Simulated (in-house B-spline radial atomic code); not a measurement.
**No⁸⁴⁺: excited configurations in jj coupling**

Wanted: excitation energies of No⁸⁴⁺ as differences of total energies (ΔSCF).

Program: in-house B-spline radial atomic code version 1. Level of theory: Dirac-Hartree-Fock, average of configuration, Fermi nucleus, basis-set limit. These are calculated values, not measurements, unless marked.

## (1) What is computed

| Item | Value |
| --- | --- |
| element | nobelium (Z = 102) |
| charge | +84 |
| electrons | 18 |
| configuration | 1s2 2s2 2p6 3s2 3p6 |
| Hamiltonian | Dirac-Coulomb |
| nucleus | Fermi, rms radius 5.899 fm |

The run's settings:

```ini
Z = 102
electrons = 18.0
configuration = 1s2 2s2 2p6 3s2 3p6
hamiltonian = dirac
method = hf
spin_polarised = False
nucleus = fermi
rms_radius = 5.8989240695087215
mass_number = 259
atomic_mass = 259.100998364
speed_of_light = 137.035999084
```

The reference is known from an earlier run: -27401.443467 hartree in all. Up to eight levels, counted from the top:

| orbital | occupation | energy (eV) | <r> (bohr) |
| --- | --- | --- | --- |
| 1s1/2 | 2 | -158365.6 | 0.01162 |
| 2s1/2 | 2 | -37197.5 | 0.04746 |
| 2p1/2 | 2 | -36300.7 | 0.03778 |
| 2p3/2 | 4 | -29708.5 | 0.04912 |
| 3s1/2 | 2 | -14577.1 | 0.1191 |
| 3p1/2 | 2 | -14212.1 | 0.1105 |
| 3p3/2 | 4 | -12442.5 | 0.1280 |

## (2) 1s2 2s2 2p6 3s2 3p-1 3p+4 4f-1

In configurations, a minus sign after the shell means j = l − 1/2 and a plus sign j = l + 1/2; the count of electrons follows.

The settings differ from step 1 so:

```diff
@@ -2,3 +2,3 @@
 electrons = 18.0
-configuration = 1s2 2s2 2p6 3s2 3p6
+configuration = 1s2 2s2 2p6 3s2 3p-1 3p+4 4f-1
 hamiltonian = dirac
```

Main fields of the result record, rounded:

```text
{
  "status": "converged",
  "scf [iteration, energy, orbital gradient]": [
    [1, -27046.4728278, 21.1],
    [2, -27111.3540014, 0.771],
    [3, -27111.4250474, 0.372],
    [4, -27111.4414666, 0.179],
    [5, -27111.4463956, 0.00644],
    [6, -27111.446403, 1.24e-05],
    [7, -27111.446403, 5.22e-08]
  ],
  "energy [hartree]": {"total": -27111.446403, "kinetic": 37594.254274, "nuclear": -66687.2240726, "coulomb": 2243.50307234, "exact_exchange": -261.979676769},
  "breit [hartree]": {"gaunt": 49.38342, "retardation": -4.498259, "frequency_dependence": -1.601802},
  "qed [hartree]": {"self_energy": 53.12697, "uehling": -15.83748, "wichmann_kroll": 0.9354751},
  "recoil [hartree]": 0.03795391,
  "total_with_corrections [hartree]": -27029.9001251,
  "orbitals [hartree, bohr; first row names the columns]": [
    ["name", "occ", "eps", "<r>"],
    ["1s1/2", 2.0, -5827.1686, 0.011615],
    ["2s1/2", 2.0, -1371.6534, 0.047412],
    ["2p1/2", 2.0, -1338.6682, 0.037784],
    ["2p3/2", 4.0, -1096.3757, 0.049063],
    ["3s1/2", 2.0, -537.48757, 0.11883],
    ["3p1/2", 1.0, -525.20726, 0.11016],
    ["3p3/2", 4.0, -459.2566, 0.12759],
    ["4f5/2", 1.0, -232.23089, 0.20181]
  ],
  "sum_r [bohr^k]": {"-1": 654.1451, "1": 1.449875, "2": 0.1892716},
  "energy_minus_base [hartree]": 289.997064,
  "energy_minus_base_with_corrections [hartree]": 288.581428
}
```

Run time: 0.31 s. Hardware: 1 thread, shared host.

energy_minus_base is the energy less that of the reference run.

## (3) Configuration 1s2 2s2 2p-2 2p+3 3s2 3p6 5f-1

The settings differ from step 2 so:

```diff
@@ -2,3 +2,3 @@
 electrons = 18.0
-configuration = 1s2 2s2 2p6 3s2 3p-1 3p+4 4f-1
+configuration = 1s2 2s2 2p-2 2p+3 3s2 3p6 5f-1
 hamiltonian = dirac
```

Result record:

```text
{
  "status": "converged",
  "scf [iteration, energy, orbital gradient]": [
    [1, -26395.0474432, 19.8],
    [2, -26458.4854951, 0.757],
    [3, -26458.5292363, 0.367],
    [4, -26458.5395194, 0.178],
    [5, -26458.5426804, 0.00568],
    [6, -26458.5426832, 1.08e-05],
    [7, -26458.5426832, 1.57e-07]
  ],
  "energy [hartree]": {"total": -26458.5426832, "kinetic": 37136.729679, "nuclear": -65457.787501, "coulomb": 2109.82138968, "exact_exchange": -247.306250858},
  "breit [hartree]": {"gaunt": 47.5045, "retardation": -4.173062, "frequency_dependence": -1.232676},
  "qed [hartree]": {"self_energy": 52.96025, "uehling": -15.92335, "wichmann_kroll": 0.9409151},
  "recoil [hartree]": 0.03693494,
  "total_with_corrections [hartree]": -26378.4291749,
  "orbitals [hartree, bohr; first row names the columns]": [
    ["name", "occ", "eps", "<r>"],
    ["1s1/2", 2.0, -5839.7146, 0.011613],
    ["2s1/2", 2.0, -1379.6832, 0.047321],
    ["2p1/2", 2.0, -1349.6385, 0.037636],
    ["2p3/2", 3.0, -1105.5176, 0.049068],
    ["3s1/2", 2.0, -541.75963, 0.11837],
    ["3p1/2", 2.0, -529.11983, 0.10969],
    ["3p3/2", 4.0, -462.78045, 0.12691],
    ["5f5/2", 1.0, -148.52118, 0.35686]
  ],
  "sum_r [bohr^k]": {"-1": 642.0935, "1": 1.66097, "2": 0.2988554},
  "energy_minus_base [hartree]": 942.900784,
  "energy_minus_base_with_corrections [hartree]": 940.052378
}
```

Wall time 0.3 s (1 thread, shared host).

## (4) 1s2 2s2 2p6 3s2 3p-2 3p+3 7s1

The settings differ from step 3 so:

```diff
@@ -2,3 +2,3 @@
 electrons = 18.0
-configuration = 1s2 2s2 2p-2 2p+3 3s2 3p6 5f-1
+configuration = 1s2 2s2 2p6 3s2 3p-2 3p+3 7s1
 hamiltonian = dirac
```

Result record:

```text
{
  "status": "converged",
  "scf [iteration, energy, orbital gradient]": [
    [1, -26963.0380632, 22.1],
    [2, -27027.4986952, 0.652],
    [3, -27027.5682567, 0.313],
    [4, -27027.5843624, 0.15],
    [5, -27027.5892072, 0.00598],
    [6, -27027.5892142, 8.71e-06],
    [7, -27027.5892142, 7.93e-08]
  ],
  "energy [hartree]": {"total": -27027.5892142, "kinetic": 37724.3163415, "nuclear": -66689.4262666, "coulomb": 2200.61203079, "exact_exchange": -263.091319748},
  "breit [hartree]": {"gaunt": 49.9763, "retardation": -4.494758, "frequency_dependence": -1.477398},
  "qed [hartree]": {"self_energy": 53.24932, "uehling": -15.92358, "wichmann_kroll": 0.9411658},
  "recoil [hartree]": 0.03704993,
  "total_with_corrections [hartree]": -26945.2811168,
  "orbitals [hartree, bohr; first row names the columns]": [
    ["name", "occ", "eps", "<r>"],
    ["1s1/2", 2.0, -5828.3362, 0.011616],
    ["2s1/2", 2.0, -1374.1958, 0.04743],
    ["2p1/2", 2.0, -1341.6564, 0.037755],
    ["2p3/2", 4.0, -1098.7706, 0.049123],
    ["3s1/2", 2.0, -540.45444, 0.11877],
    ["3p1/2", 2.0, -527.69367, 0.11019],
    ["3p3/2", 3.0, -462.31839, 0.12749],
    ["7s1/2", 1.0, -83.357831, 0.76351]
  ],
  "sum_r [bohr^k]": {"-1": 654.1683, "1": 1.993998, "2": 0.7905689},
  "energy_minus_base [hartree]": 373.854253,
  "energy_minus_base_with_corrections [hartree]": 373.200436
}
```

Run time: 0.28 s. Hardware: 1 thread, shared host.

## (5) 1s2 2s2 2p6 3s2 3p-2 3p+3 5g-1

The settings differ from step 4 so:

```diff
@@ -2,3 +2,3 @@
 electrons = 18.0
-configuration = 1s2 2s2 2p6 3s2 3p-2 3p+3 7s1
+configuration = 1s2 2s2 2p6 3s2 3p-2 3p+3 5g-1
 hamiltonian = dirac
```

Result record:

```text
{
  "status": "converged",
  "scf [iteration, energy, orbital gradient]": [
    [1, -27025.4752753, 22.1],
    [2, -27090.0107891, 0.651],
    [3, -27090.0782637, 0.313],
    [4, -27090.0939045, 0.15],
    [5, -27090.0986171, 0.00586],
    [6, -27090.0986237, 8.13e-06],
    [7, -27090.0986237, 8.94e-08]
  ],
  "energy [hartree]": {"total": -27090.0986237, "kinetic": 37772.0753323, "nuclear": -66828.3747406, "coulomb": 2229.15068243, "exact_exchange": -262.94989781},
  "breit [hartree]": {"gaunt": 49.92595, "retardation": -4.486927, "frequency_dependence": -1.478232},
  "qed [hartree]": {"self_energy": 53.19018, "uehling": -15.90555, "wichmann_kroll": 0.9401849},
  "recoil [hartree]": 0.03719262,
  "total_with_corrections [hartree]": -27007.8758276,
  "orbitals [hartree, bohr; first row names the columns]": [
    ["name", "occ", "eps", "<r>"],
    ["1s1/2", 2.0, -5826.7841, 0.011616],
    ["2s1/2", 2.0, -1372.5187, 0.047429],
    ["2p1/2", 2.0, -1340.0165, 0.037753],
    ["2p3/2", 4.0, -1097.1016, 0.04912],
    ["3s1/2", 2.0, -538.69042, 0.11878],
    ["3p1/2", 2.0, -525.95282, 0.11019],
    ["3p3/2", 3.0, -460.56639, 0.1275],
    ["5g7/2", 1.0, -145.86728, 0.31791]
  ],
  "sum_r [bohr^k]": {"-1": 655.5301, "1": 1.54841, "2": 0.2495234},
  "energy_minus_base [hartree]": 311.344843,
  "energy_minus_base_with_corrections [hartree]": 310.605726
}
```

Wall time 0.32 s (1 thread, shared host).

## (6) Configuration 1s2 2s2 2p6 3s1 3p6 5s1

The settings differ from step 5 so:

```diff
@@ -2,3 +2,3 @@
 electrons = 18.0
-configuration = 1s2 2s2 2p6 3s2 3p-2 3p+3 5g-1
+configuration = 1s2 2s2 2p6 3s1 3p6 5s1
 hamiltonian = dirac
```

Result record:

```text
{
  "status": "converged",
  "scf [iteration, energy, orbital gradient]": [
    [1, -26973.0047374, 23.0],
    [2, -27037.2328024, 3.4],
    [3, -27037.2357659, 1.18],
    [4, -27037.2424021, 0.403],
    [5, -27037.254634, 0.298],
    [6, -27037.2547839, 0.0375],
    [7, -27037.2546521, 0.0669],
    [8, -27037.2546726, 0.00292],
    [9, -27037.2546731, 0.00217],
    [10, -27037.2546732, 0.000135],
    [11, -27037.2546732, 3.1e-06],
    [12, -27037.2546732, 1.04e-06],
    [13, -27037.2546732, 1.32e-07]
  ],
  "energy [hartree]": {"total": -27037.2546732, "kinetic": 37555.9380209, "nuclear": -66553.9411291, "coulomb": 2221.04320551, "exact_exchange": -260.294770509},
  "breit [hartree]": {"gaunt": 50.03281, "retardation": -4.554944, "frequency_dependence": -1.581116},
  "qed [hartree]": {"self_energy": 52.56573, "uehling": -15.66762, "wichmann_kroll": 0.927298},
  "recoil [hartree]": 0.03665679,
  "total_with_corrections [hartree]": -26955.495861,
  "orbitals [hartree, bohr; first row names the columns]": [
    ["name", "occ", "eps", "<r>"],
    ["1s1/2", 2.0, -5827.226, 0.011617],
    ["2s1/2", 2.0, -1372.6335, 0.047464],
    ["2p1/2", 2.0, -1340.2875, 0.037757],
    ["2p3/2", 4.0, -1097.6257, 0.049082],
    ["3s1/2", 1.0, -532.8831, 0.11952],
    ["3p1/2", 2.0, -526.02542, 0.11018],
    ["3p3/2", 4.0, -460.53056, 0.12759],
    ["5s1/2", 1.0, -178.65336, 0.36994]
  ],
  "sum_r [bohr^k]": {"-1": 652.8338, "1": 1.61017, "2": 0.2962347},
  "energy_minus_base [hartree]": 364.188794,
  "energy_minus_base_with_corrections [hartree]": 362.985692
}
```

Wall time 0.41 s (1 thread, shared host).

## (7) All configurations in order

| net move | configuration | energy above the reference (eV) | with Breit, QED, recoil (eV) | largest <r> (bohr) |
| --- | --- | --- | --- | --- |
| 3p1/2 → 4f5/2 | 1s2 2s2 2p6 3s2 3p-1 3p+4 4f-1 | 7891.22 | 7852.70 | 0.202 |
| 3p3/2 → 5g7/2 | 1s2 2s2 2p6 3s2 3p-2 3p+3 5g-1 | 8472.12 | 8452.01 | 0.318 |
| 3s → 5s | 1s2 2s2 2p6 3s1 3p6 5s1 | 9910.08 | 9877.34 | 0.370 |
| 3p3/2 → 7s | 1s2 2s2 2p6 3s2 3p-2 3p+3 7s1 | 10173.1 | 10155.3 | 0.764 |
| 2p3/2 → 5f5/2 | 1s2 2s2 2p-2 2p+3 3s2 3p6 5f-1 | 25657.6 | 25580.1 | 0.357 |

The energies run from 7891.22 eV (3p1/2 → 4f5/2) to 25657.6 eV (2p3/2 → 5f5/2). Koopmans' estimate of the ionisation threshold is 12442.5 eV; 1 configuration exceeds it by over 2 % and could autoionise. Two partly filled shells share a symmetry and can mix in the average, which may lower the energy, for: 3s → 5s. These are averages over configurations, without correlation, not spectroscopic levels.
